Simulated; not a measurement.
**HSE06/STO-3G run of BrF (bromine fluoride)**

Aim: the electronic atomisation energy of BrF (bromine fluoride) at HSE06/STO-3G, from 3 runs. 

Program for the calculation: unnamed code.

## 1. Starting point

The species is BrF (2 atoms), typed as a singlet with charge 0. As SMILES, `FBr`. The shape is that of a PBE0-D4/def2-TZVP optimisation.

Bond lengths: F1–Br2 1.754 Å.

## 2. The energy at HSE06/STO-3G

Input file run.yaml:

```yaml
basis:
  gaussian: {orbitals: STO-3G}
crystal:
  periodic: [false, false, false]
  atoms:
    - symbol: F
      position_ang: [-0.000000, -0.000000, 0.023210]
    - symbol: Br
      position_ang: [0.000000, 0.000000, 1.776730]
magnetization: {spin_polarized: false}
hamiltonian: {xc: hse06}
accuracy: high
```

Command:

```bash
$ dft run run.yaml --threads 1 --pin off --max-ram 3480MiB --events-out events.jsonl --progress --plain --runs-dir runs
```

The log of the run:

```text
Warning: RAYON_NUM_THREADS=1 ignored (pool sized by the plan → 1); use --threads N
Functional definition: HSE06
  name "HSE06"
  parameter a = 0.25
  parameter omega = 0.11/bohr
  exchange = pbe_x - a*pbe_x_sr(omega) + a*exact_x_sr(omega)
  correlation = pbe_c
296 factors; integrals over basis functions are off by at most 8.4e-9 eV
37 factors; integrals over basis functions are off by at most 5.0e-10 eV
mean field evaluation 1: about -71947.4745 eV, gradient 5.0e0 eV
mean field evaluation 2: about -71947.5568 eV, gradient 2.5e0 eV
mean field evaluation 4: about -71947.5857 eV, gradient 1.6e-2 eV
mean field evaluation 8: about -71947.5998 eV, gradient 2.5e-4 eV
mean field -71947.59979883 eV, -2644.0255247723 hartree, gradient 1.1e-9 eV, S^2 0.000000; 0 other end points of the search recorded, 0 dependent functions left out
reference -71947.59979970 eV, -2644.0255248041 hartree; 22, 22 occupied and 1, 1 virtual orbitals, 296 factors
Total energy: -71947.59979970 eV, -2644.0255248041 hartree
```

It took 0.48 s on 1 thread of Intel Xeon 6975P-C (Granite Rapids), shared host.

## 3. The Br atom at the same level

Input file run.yaml:

```yaml
crystal:
  periodic: [false, false, false]
  atoms:
    - {symbol: Br, position_ang: [0.000000, 0.000000, 0.000000]}
basis:
  gaussian:
    orbitals: STO-3G
magnetization:
  spin_polarized: true
  initial_magnetization: 1
hamiltonian:
  xc: hse06
accuracy: high
```

Run the same way, it converges to -2545.72907 Eh (log not shown).

## 4. The F atom at the same level

Input file run.yaml:

```yaml
crystal:
  periodic: [false, false, false]
  atoms:
    - {symbol: F, position_ang: [0.000000, 0.000000, 0.000000]}
basis:
  gaussian: {orbitals: STO-3G}
magnetization: {spin_polarized: true, initial_magnetization: 1}
hamiltonian: {xc: hse06}
accuracy: high
```

Command:

```bash
$ dft run run.yaml --threads 1 --pin off --max-ram 3480MiB --events-out events.jsonl --progress --plain --runs-dir runs
```

The log of the run, shortened:

```text
Warning: RAYON_NUM_THREADS=1 ignored (pool sized by the plan → 1); use --threads N
[... 6 set-up lines as earlier in the session ...]
15 factors; integrals over basis functions are off by at most 1.2e-9 eV
13 factors; integrals over basis functions are off by at most 2.0e-10 eV
mean field evaluation 1: about -2672.1445 eV, gradient 4.3e-13 eV
mean field evaluation 2: about -2672.1438 eV, gradient 4.7e-12 eV
mean field -2672.14383719 eV, -98.1994747724 hartree, gradient 0.0e0 eV, S^2 0.750000; 0 other end points of the search recorded, 0 dependent functions left out
reference -2672.14383749 eV, -98.1994747835 hartree; 5, 4 occupied and 0, 1 virtual orbitals, 15 factors
Total energy: -2672.14383749 eV, -98.1994747835 hartree
```

Wall time 0.14 s (1 thread of Intel Xeon 6975P-C (Granite Rapids), shared host).

## 5. Summary of results

At HSE06/STO-3G:

| quantity | value |
| --- | --- |
| molecule: total energy | -2644.02552 Eh |
| Br atom: total energy | -2545.72907 Eh |
| Br atom: ⟨S²⟩ | 0.750 |
| F atom: total energy | -98.19947 Eh |
| F atom: ⟨S²⟩ | 0.750 |
| electronic atomisation energy | 2.639 eV |

In words: Taking the molecule apart into free atoms costs 2.64 eV (61 kcal/mol), before zero-point energy and without spin-orbit coupling.
